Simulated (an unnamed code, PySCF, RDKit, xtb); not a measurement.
# AlBH2ClO−: a search for the lowest isomer, part 2 of 2

Given the formula AlBH2ClO− (charge -1) and nothing else, which arrangement of the atoms is the most stable in the gas at 1000 K, and what are its properties?

xtb, the unnamed code and PySCF; isolated molecules. Earlier steps stand in the parts before.

## (10) c693 at MP2/def2-TZVPPD

File input.yaml:

```yaml
crystal:
  periodic: [false, false, false]
  atoms:
    - symbol: Al
      position_ang: [-0.434272, 0.756221, 0.045881]
    - symbol: B
      position_ang: [0.639866, -0.539373, -1.316624]
    - symbol: Cl
      position_ang: [-2.118430, 1.635071, -1.138307]
    - symbol: O
      position_ang: [1.266060, -1.275975, -2.057074]
    - symbol: H
      position_ang: [0.540118, 1.950829, 0.532927]
    - symbol: H
      position_ang: [-1.049763, -0.125053, 1.253467]
basis:
  gaussian: {orbitals: def2-TZVPPD.json}
total_charge: -1
correlation: {method: mp2, frozen_orbitals: {O: 1, Al: 5, B: 1, Cl: 5, H: 0}}
```

The basis set def2-TZVPPD is read from a file made from the Basis Set Exchange's data (not shown).

Run with:

```sh
$ dft run input.yaml --threads 2 --pin off --max-ram 4350MiB --events-out events.jsonl --progress --plain --runs-dir runs
```

The program printed:

```text
Warning: RAYON_NUM_THREADS=2 ignored (pool sized by the plan → 2); use --threads N
Functional definition: HF
  name "HF"
  exchange = exact_x
  correlation = 0
1225 factors; integrals over basis functions are off by at most 1.3e-3 eV
mean field evaluation 1: about -21831.4485 eV, gradient 2.8e1 eV
mean field evaluation 2: about -21831.5507 eV, gradient 2.8e1 eV
mean field evaluation 4: about -21833.7518 eV, gradient 3.1e0 eV
mean field evaluation 8: about -21833.7968 eV, gradient 2.1e-1 eV
mean field -21833.79695654 eV, -802.3772386736 hartree, gradient 3.1e-6 eV, S^2 0.000000; 0 other end points of the search recorded, 0 dependent functions left out
12 core orbitals not correlated: weight in the atoms' cores, before any rotation towards them, 1.000 or more for the frozen orbitals, at most 0.000 for the correlated occupied ones
reference -21833.79695654 eV, -802.3772386736 hartree; 11, 11 occupied and 187, 187 virtual orbitals, 1225 factors
second order -16.64472461 eV of doubles, -0.00000000 eV of singles
Total energy: -21850.44168115 eV, -802.9889210208 hartree
```

It took 2.9 s on 2 threads of Arm Neoverse V2, shared host.

## (11) c623 at CCSD(T)/def2-SVPD

File input.yaml:

```yaml
crystal:
  periodic: [false, false, false]
  atoms:
    - {symbol: Al, position_ang: [-1.588099, 1.501360, 0.307163]}
    - {symbol: B, position_ang: [0.857684, -0.240363, -0.524316]}
    - {symbol: Cl, position_ang: [-2.228260, 0.274419, 2.171306]}
    - {symbol: O, position_ang: [-0.178278, 0.464990, -0.140075]}
    - {symbol: H, position_ang: [0.740739, -1.170351, -1.321458]}
    - {symbol: H, position_ang: [1.990805, 0.007735, -0.113849]}
basis:
  gaussian:
    orbitals: def2-SVPD
total_charge: -1
correlation:
  method: ccsd_t
  frozen_orbitals: {O: 1, Al: 5, B: 1, Cl: 5, H: 0}
```

Run with:

```sh
$ dft run input.yaml --threads 2 --pin off --max-ram 4350MiB --events-out events.jsonl --progress --plain --runs-dir runs
```

The program printed, cut to the lines that bear on the results:

```text
Warning: RAYON_NUM_THREADS=2 ignored (pool sized by the plan → 2); use --threads N
[... 2 set-up lines as earlier in the session ...]
[...]
1035 factors; integrals over basis functions are off by at most 8.4e-4 eV
[...]
mean field -21824.21455086 eV, -802.0250917602 hartree, gradient 1.9e-6 eV, S^2 0.000000; 0 other end points of the search recorded, 0 dependent functions left out; unrestricted orbitals would lower it
12 core orbitals not correlated: weight in the atoms' cores, before any rotation towards them, 1.000 or more for the frozen orbitals, at most 0.000 for the correlated occupied ones
reference -21824.21455086 eV, -802.0250917602 hartree; 11, 11 occupied and 87, 87 virtual orbitals, 1035 factors
second order -13.42092687 eV of doubles, -0.00000000 eV of singles
cycle   1  -13.90644305 eV  change   -4.9e-1 eV  update   1.1e-1
[...]
cycle  10  -14.42148004 eV  change    1.1e-6 eV  update   1.7e-5
perturbative correction -0.44934124 eV, -0.0165129861 hartree
Total energy: -21839.08537214 eV, -802.5715843625 hartree
```

Wall time 5.7 s (2 threads of Arm Neoverse V2, shared host).

For c623 the log finds that unrestricted Hartree-Fock orbitals lie lower, a sign to watch the closed-shell reference there.

## (12) Putting it together

Energies in kcal/mol from c693; G adds the thermal terms to the CCSD(T)/def2-SVPD + MP2/def2-TZVPPD - MP2/def2-SVPD energy. The columns left of the relaxed level are at the tight-binding geometries.

```csv
label,SMILES,spin,GFN2-xTB,HF/STO-3G,r2SCAN-D4/def2-SVPD,PBE0-D3(BJ)/def2-SVPD,HF/def2-SVPD,MP2/def2-SVPD,CCSD(T)/def2-SVPD + MP2/def2-TZVPPD - MP2/def2-SVPD,G,share at equilibrium,T1
c693,O=[B][AlH2-][Cl],singlet,0.0,0.0,0.0,0.0,0.0,0.0,0.0,0.0,72.9 %,0.016
c604b,[B][O][AlH2-][Cl],singlet,0.3,10.6,7.7,8.3,-0.7,7.6,3.1,2.9,17.2 %,0.015
c623,B/[O+]=[Al-2]/[Cl],singlet,18.4,25.2,1.9,2.6,3.5,6.8,4.0,4.0,9.9 %,0.017
```

Lowest found: c693, `O=[B][AlH2-][Cl]`, a singlet of point group Cs. Bond lengths: Al1–B2 2.165 Å, Al1–Cl3 2.239 Å, B2–O4 1.218 Å, Al1–H5 1.617 Å, Al1–H6 1.617 Å. Angles: Al1–B2–O4 178.4°, B2–Al1–Cl3 106.0°, B2–Al1–H5 109.4°, B2–Al1–H6 109.4°, Cl3–Al1–H5 108.8°, Cl3–Al1–H6 108.8°, H5–Al1–H6 114.0°.

```xyz
6

Al   -0.4343    0.7562    0.0459
B     0.6399   -0.5394   -1.3166
Cl   -2.1184    1.6351   -1.1383
O     1.2661   -1.2760   -2.0571
H     0.5401    1.9508    0.5329
H    -1.0498   -0.1251    1.2535
```

## (13) Density, orbitals and dipole (PBE0/def2-TZVPD)

File input.yaml:

```yaml
crystal:
  periodic: [false, false, false]
  atoms:
    - symbol: Al
      position_ang: [-0.434272, 0.756221, 0.045881]
    - symbol: B
      position_ang: [0.639866, -0.539373, -1.316624]
    - symbol: Cl
      position_ang: [-2.118430, 1.635071, -1.138307]
    - symbol: O
      position_ang: [1.266060, -1.275975, -2.057074]
    - symbol: H
      position_ang: [0.540118, 1.950829, 0.532927]
    - symbol: H
      position_ang: [-1.049763, -0.125053, 1.253467]
basis:
  gaussian:
    orbitals: def2-TZVPD
total_charge: -1
hamiltonian:
  xc: {name: PBE0}
output:
  forces: true
  orbitals: {seedname: orbitals}
```

Run with:

```sh
$ dft run input.yaml --threads 2 --pin off --max-ram 4350MiB --events-out events.jsonl --progress --plain --runs-dir runs
```

The program printed, cut to the lines that bear on the results:

```text
Warning: RAYON_NUM_THREADS=2 ignored (pool sized by the plan → 2); use --threads N
[... 2 set-up lines as earlier in the session ...]
[...]
1053 factors; their error is unknown
[...]
mean field -21871.91379732 eV, -803.7780067359 hartree, gradient 8.3e-6 eV, S^2 0.000000; 0 other end points of the search recorded, 0 dependent functions left out
[...]
reference -21871.91384448 eV, -803.7780084688 hartree; 23, 23 occupied and 161, 161 virtual orbitals, 1053 factors
Total energy: -21871.91384448 eV, -803.7780084688 hartree
Atom 0 at    -0.434272     0.756221     0.045881 Å, force    -0.173510     0.086052    -0.134987 eV/Å
Atom 1 at     0.639866    -0.539373    -1.316624 Å, force     0.095840    -0.104570    -0.089810 eV/Å
Atom 2 at    -2.118430     1.635071    -1.138307 Å, force     0.167292    -0.085509     0.122817 eV/Å
Atom 3 at     1.266060    -1.275975    -2.057074 Å, force    -0.100363     0.117139     0.116035 eV/Å
Atom 4 at     0.540118     1.950829     0.532927 Å, force    -0.004697    -0.019713    -0.002461 eV/Å
Atom 5 at    -1.049763    -0.125053     1.253467 Å, force     0.015439     0.006600    -0.011594 eV/Å
Dipole moment:    -0.245877     0.173829    -0.041723 e Å
```

Wall time 3.6 s (2 threads of Arm Neoverse V2, shared host).

## (14) Frequencies after a tight-binding relaxation (GFN2-xTB)

File start.xyz:

```xyz
6
c693
Al    -0.434272     0.756221     0.045881
B      0.639866    -0.539373    -1.316624
Cl    -2.118430     1.635071    -1.138307
O      1.266060    -1.275975    -2.057074
H      0.540118     1.950829     0.532927
H     -1.049763    -0.125053     1.253467
```

Run with:

```sh
$ xtb start.xyz --gfn 2 --ohess tight --chrg -1
```

The program printed, cut to the lines that bear on the results:

```text
* xtb version 6.7.1
[...]
          :  # basis functions                  30          :
[...]
          :  # electrons                        22          :
[...]
          :  Hamiltonian                  GFN2-xTB          :
[...]
          :  net charge                         -1          :
          :  unpaired electrons                  0          :
[...]
   *** convergence criteria satisfied after 14 iterations ***
[...]
   *** GEOMETRY OPTIMIZATION CONVERGED AFTER 9 ITERATIONS ***
[...]
   *** convergence criteria satisfied after 3 iterations ***
[...]
         ::                     SUMMARY                     ::
         :::::::::::::::::::::::::::::::::::::::::::::::::::::
         :: total energy             -12.304063331345 Eh    ::
         :: gradient norm              0.000762656941 Eh/a0 ::
         :: HOMO-LUMO gap              4.115314914531 eV    ::
         ::.................................................::
         :: SCC energy               -12.371771045349 Eh    ::
         :: -> isotropic ES            0.170706886339 Eh    ::
         :: -> anisotropic ES          0.002711969903 Eh    ::
         :: -> anisotropic XC         -0.006100826529 Eh    ::
         :: -> dispersion             -0.004963823899 Eh    ::
         :: repulsion energy           0.067707714004 Eh    ::
         :: add. restraining           0.000000000000 Eh    ::
         :: total charge              -1.000000000000 e     ::
         :::::::::::::::::::::::::::::::::::::::::::::::::::::
[...]
        11        2.0000           -0.1925618              -5.2399 (HOMO)
        12                         -0.0413266              -1.1246 (LUMO)
[...]
     #   Z          covCN         q      C6AA      α(0)
     1  13          3.362     0.241    96.257    19.992
     2   5          1.669     0.259    36.957    12.811
     3  17          0.768    -0.404   112.128    16.198
     4   8          0.789    -0.500    23.822     6.542
     5   1          0.857    -0.298    22.333     7.404
     6   1          0.857    -0.298    22.345     7.406
[...]
          | TOTAL ENERGY              -12.304063331351 Eh   |
          | TOTAL ENTHALPY            -12.277565712271 Eh   |
          | TOTAL FREE ENERGY         -12.314724855467 Eh   |
          | GRADIENT NORM               0.000762862451 Eh/α |
[...]
```

## (15) Electronic excitations (TD-B3LYP/def2-SVPD)

An in-house driver calls PySCF's response routines at TD-B3LYP/def2-SVPD; it has no typed input.

The program printed:

```text
coarse grid: 6664 points
cycle   1  E = -803.6014938196  dE = -1.107e-02  |g| = 8.510e-01  |ddm| = 2.910e+00
cycle   2  E = -802.6821625618  dE =  9.193e-01  |g| = 2.180e+00  |ddm| = 1.949e+00
cycle   3  E = -803.7530312815  dE = -1.071e+00  |g| = 1.691e-01  |ddm| = 1.416e+00
cycle   4  E = -803.7600041528  dE = -6.973e-03  |g| = 7.198e-02  |ddm| = 3.418e-01
cycle   5  E = -803.7613122614  dE = -1.308e-03  |g| = 1.244e-02  |ddm| = 1.081e-01
cycle   6  E = -803.7613609625  dE = -4.870e-05  |g| = 3.499e-03  |ddm| = 2.411e-02
cycle   7  E = -803.7613640912  dE = -3.129e-06  |g| = 7.516e-04  |ddm| = 4.277e-03
final grid: 56800 points
cycle   8  E = -803.8656009728  dE = -1.400e-05  |g| = 5.388e-03  |ddm| = 2.708e-02
cycle   9  E = -803.8655780471  dE =  2.293e-05  |g| = 1.210e-02  |ddm| = 1.099e-02
cycle  10  E = -803.8656066568  dE = -2.861e-05  |g| = 7.228e-04  |ddm| = 7.862e-03
cycle  11  E = -803.8656067874  dE = -1.307e-07  |g| = 1.808e-04  |ddm| = 1.196e-03
cycle  12  E = -803.8656067952  dE = -7.775e-09  |g| = 5.043e-05  |ddm| = 2.632e-04
cycle  13  E = -803.8656067959  dE = -7.111e-10  |g| = 9.389e-06  |ddm| = 8.025e-05
converged SCF energy = -803.8656067959

Static polarisability (au): isotropic 72.108, principal 64.166 71.315 80.842

Singlet excitations
state   eV       nm        f      main configurations
  1   5.6529    219.3   0.00004   H->L 0.99
  2   5.8624    211.5   0.00185   H-1->L 0.99
  3   6.0241    205.8   0.02669   H->L+1 0.98
  4   6.2209    199.3   0.02715   H-1->L+1 0.98
  5   6.3582    195.0   0.04243   H->L+2 0.96
  6   6.4198    193.1   0.01308   H-1->L+2 0.89
  7   6.7692    183.2   0.00063   H->L+3 0.86
  8   6.9097    179.4   0.03976   H-2->L 0.88

Triplet excitations (Tamm-Dancoff, eV): 5.2163 5.4569 5.5154
```

The roots found:

```csv
excited state,energy (eV),strength
1,5.653,0.0000
2,5.862,0.0019
3,6.024,0.0267
4,6.221,0.0272
5,6.358,0.0424
6,6.420,0.0131
7,6.769,0.0006
8,6.910,0.0398
```

## (16) NMR shieldings (GIAO PBE0/pcSseg-1)

An in-house driver calls PySCF's response routines at GIAO PBE0/pcSseg-1; it has no typed input.

The program printed:

```text
coarse grid: 6664 points
cycle   1  E = -803.5049578949  dE = -1.164e-02  |g| = 8.312e-01  |ddm| = 2.117e+00
cycle   2  E = -802.8490918513  dE =  6.559e-01  |g| = 1.929e+00  |ddm| = 1.526e+00
cycle   3  E = -803.6437346566  dE = -7.946e-01  |g| = 1.590e-01  |ddm| = 1.108e+00
cycle   4  E = -803.6496145189  dE = -5.880e-03  |g| = 5.809e-02  |ddm| = 2.096e-01
cycle   5  E = -803.6502530718  dE = -6.386e-04  |g| = 9.766e-03  |ddm| = 6.285e-02
cycle   6  E = -803.6502783082  dE = -2.524e-05  |g| = 2.712e-03  |ddm| = 1.217e-02
cycle   7  E = -803.6502800604  dE = -1.752e-06  |g| = 4.518e-04  |ddm| = 2.686e-03
final grid: 56800 points
cycle   8  E = -803.6829117686  dE = -1.969e-06  |g| = 1.219e-02  |ddm| = 1.322e-02
cycle   9  E = -803.6828108158  dE =  1.010e-04  |g| = 2.612e-02  |ddm| = 1.725e-02
cycle  10  E = -803.6829387164  dE = -1.279e-04  |g| = 7.257e-04  |ddm| = 1.216e-02
cycle  11  E = -803.6829387869  dE = -7.041e-08  |g| = 1.769e-04  |ddm| = 7.380e-04
cycle  12  E = -803.6829387941  dE = -7.243e-09  |g| = 4.682e-05  |ddm| = 2.503e-04
cycle  13  E = -803.6829387946  dE = -4.518e-10  |g| = 1.110e-05  |ddm| = 4.795e-05
converged SCF energy = -803.6829387946

GIAO shielding tensors (ppm)
atom      isotropic    diamagn.    paramagn.     s11        s22        s33       span
  0 Al     453.614     792.635    -339.021    416.178    453.500    491.164     74.987
  1 B       79.864     205.836    -125.971      8.820     12.134    218.639    209.819
  2 Cl    1071.690    1148.550     -76.860   1063.654   1069.872   1081.545     17.891
  3 O       -5.594     399.911    -405.505   -207.942   -194.682    385.842    593.784
  4 H       27.381      28.225      -0.845     24.422     25.962     31.759      7.336
  5 H       27.381      28.450      -1.069     24.423     25.962     31.759      7.336
```

Isotropic shieldings, averaged over atoms that the bond graph makes equivalent (absolute, not shifts):

| atoms | shielding (ppm) |
| --- | --- |
| Al1 | 453.6 |
| B2 | 79.9 |
| Cl3 | 1071.7 |
| O4 | -5.6 |
| H5, H6 | 27.38 |

## (17) One electron fewer at the same geometry (PBE0/def2-TZVPD)

File input.yaml:

```yaml
crystal:
  periodic: [false, false, false]
  atoms:
    - {symbol: Al, position_ang: [-0.434272, 0.756221, 0.045881]}
    - {symbol: B, position_ang: [0.639866, -0.539373, -1.316624]}
    - {symbol: Cl, position_ang: [-2.118430, 1.635071, -1.138307]}
    - {symbol: O, position_ang: [1.266060, -1.275975, -2.057074]}
    - {symbol: H, position_ang: [0.540118, 1.950829, 0.532927]}
    - {symbol: H, position_ang: [-1.049763, -0.125053, 1.253467]}
basis:
  gaussian: {orbitals: def2-TZVPD}
hamiltonian: {xc: {name: PBE0}}
magnetization: {spin_polarized: true, initial_magnetization: 1}
```

Run with:

```sh
$ dft run input.yaml --threads 2 --pin off --max-ram 4350MiB --events-out events.jsonl --progress --plain --runs-dir runs
```

The program printed, cut to the lines that bear on the results:

```text
Warning: RAYON_NUM_THREADS=2 ignored (pool sized by the plan → 2); use --threads N
[... 7 set-up lines as earlier in the session ...]
1053 factors; their error is unknown
mean field evaluation 1: about -21860.2994 eV, gradient 4.0e1 eV
mean field evaluation 2: about -21791.3838 eV, gradient 1.2e2 eV
mean field evaluation 4: about -21865.9325 eV, gradient 7.7e0 eV
mean field evaluation 8: about -21866.4096 eV, gradient 2.1e-1 eV
mean field evaluation 16: about -21866.4598 eV, gradient 1.7e-3 eV
mean field evaluation 32: about -21866.4278 eV, gradient 1.6e0 eV
mean field -21866.45980350 eV, -803.5775761600 hartree, gradient 9.4e-6 eV, S^2 0.764163; 5 other end points of the search recorded, 0 dependent functions left out
reference -21866.45985209 eV, -803.5775779455 hartree; 23, 22 occupied and 161, 162 virtual orbitals, 1053 factors
Total energy: -21866.45985209 eV, -803.5775779455 hartree
```

It took 22 s on 2 threads of Arm Neoverse V2, shared host; peak memory 0.69 GiB.

Difference from the parent: 5.45 eV.

## (18) The triplet at the same geometry (PBE0/def2-TZVPD)

Changes to input.yaml since step 17:

```diff
@@ -11,3 +11,4 @@
   gaussian: {orbitals: def2-TZVPD}
-hamiltonian: {xc: {name: PBE0}}
-magnetization: {spin_polarized: true, initial_magnetization: 1}
+total_charge: -1
+magnetization: {spin_polarized: true, initial_magnetization: 2}
+hamiltonian: {xc: pbe0}
```

Run with:

```sh
$ dft run input.yaml --threads 2 --pin off --max-ram 4350MiB --events-out events.jsonl --progress --plain --runs-dir runs
```

The program printed, cut to the lines that bear on the results:

```text
Warning: RAYON_NUM_THREADS=2 ignored (pool sized by the plan → 2); use --threads N
[... 7 set-up lines as earlier in the session ...]
1053 factors; their error is unknown
mean field evaluation 1: about -21860.9787 eV, gradient 2.8e1 eV
mean field evaluation 2: about -21833.1178 eV, gradient 7.5e1 eV
mean field evaluation 4: about -21866.2809 eV, gradient 5.3e0 eV
mean field evaluation 8: about -21866.6869 eV, gradient 6.5e-1 eV
mean field evaluation 16: about -21866.7497 eV, gradient 2.3e-3 eV
mean field evaluation 32: about -21866.7497 eV, gradient 1.4e-5 eV
mean field -21866.74970590 eV, -803.5882298766 hartree, gradient 1.4e-5 eV, S^2 2.008599; 6 other end points of the search recorded, 0 dependent functions left out
reference -21866.74975450 eV, -803.5882316627 hartree; 24, 22 occupied and 160, 162 virtual orbitals, 1053 factors
Total energy: -21866.74975450 eV, -803.5882316627 hartree
```

Wall time 17 s (2 threads of Arm Neoverse V2, shared host); peak memory 0.7 GiB.

It lies 5.16 eV above the singlet.

## (19) Stability of the closed-shell solution (PBE0/def2-SVP)

File calc.py:

```python
from pyscf import gto, dft

system = gto.M(
    atom=[
    ('Al', (-0.434272, 0.756221, 0.045881)),
    ('B', (0.639866, -0.539373, -1.316624)),
    ('Cl', (-2.118430, 1.635071, -1.138307)),
    ('O', (1.266060, -1.275975, -2.057074)),
    ('H', (0.540118, 1.950829, 0.532927)),
    ('H', (-1.049763, -0.125053, 1.253467)),
],
    charge=-1,
    verbose=3,
    basis='def2-svp',
    max_memory=3100,
    spin=0,
)

ks = dft.RKS(system, xc='pbe0')
ks = ks.density_fit(auxbasis='def2-universal-jkfit')
ks.max_cycle = 100
ks.grids.level = 3
ks.kernel()
if not ks.converged:
    ks = ks.newton().run(ks.mo_coeff, ks.mo_occ)

energy = ks.e_tot
print('E(%s) = %.9f' % ('PBE0', energy))
mo_i, mo_e, stable_i, stable_e = ks.stability(internal=True, external=True, return_status=True)
print('stable: internal', stable_i, 'external', stable_e)
```

Run with:

```sh
$ OMP_NUM_THREADS=2 python calc.py
```

The program printed:

```text
converged SCF energy = -803.412156696712
E(PBE0) = -803.412156697
<class 'pyscf.df.df_jk.DFRKS'> wavefunction is stable in the internal stability analysis
<class 'pyscf.df.df_jk.DFRKS'> wavefunction is stable in the real -> complex stability analysis
<class 'pyscf.df.df_jk.DFRKS'> wavefunction is stable in the RHF/RKS -> UHF/UKS stability analysis
stable: internal True external True
```

## (20) Outcome

This closing draws on all 2 parts.

| quantity | value |
| --- | --- |
| lowest structure found | O=[B][AlH2-][Cl], singlet, Cs |
| next finalist | [B][O][AlH2-][Cl], singlet, 2.9 kcal/mol higher in G |
| share at equilibrium, among the finalists | 72.9 % |
| funnel | 45 starts, 30 minima at GFN2-xTB, 9 screening runs, 4 relaxed, 3 ranked |
| harmonic wavenumbers, lowest and highest (PBE0-D3(BJ)/def2-SVPD) | 93 and 1926 cm⁻¹ |
| rotational constants, same geometry | 0.3024, 0.06211, 0.05272 cm⁻¹ |
| HOMO energy (PBE0/def2-TZVPD) | -3.41 eV |
| LUMO energy (PBE0/def2-TZVPD) | 3.38 eV |
| HOMO–LUMO gap (to an unbound level, set by the basis) (PBE0/def2-TZVPD) | 6.79 eV |
| lowest excitation (TD-B3LYP/def2-SVPD) | 5.65 eV (f = 0.000) |
| strongest of the states computed, same level | 6.36 eV (f = 0.042) |
| lowest triplet excitation, same level, Tamm-Dancoff | 5.22 eV |
| vertical detachment energy | 5.45 eV |
| vertical triplet less singlet | +5.16 eV |

**Reading.** `O=[B][AlH2-][Cl]` comes out lowest. The margin, 2.9 kcal/mol, is modest. GFN2-xTB, HF/STO-3G, r2SCAN-D4/def2-SVPD, PBE0-D3(BJ)/def2-SVPD and MP2/def2-SVPD already put its bonding pattern lowest among the structures in one piece; HF/def2-SVPD favours the singlet [B][O][AlH2-][Cl]. In an anion, excitations above the detachment energy lie in the continuum and hang on the basis, so they needn't be bound states. Lowest found is not proven lowest: the search is finite, and each finalist counts with one conformer. Patterns outside the rules of the enumeration were met only by chance.
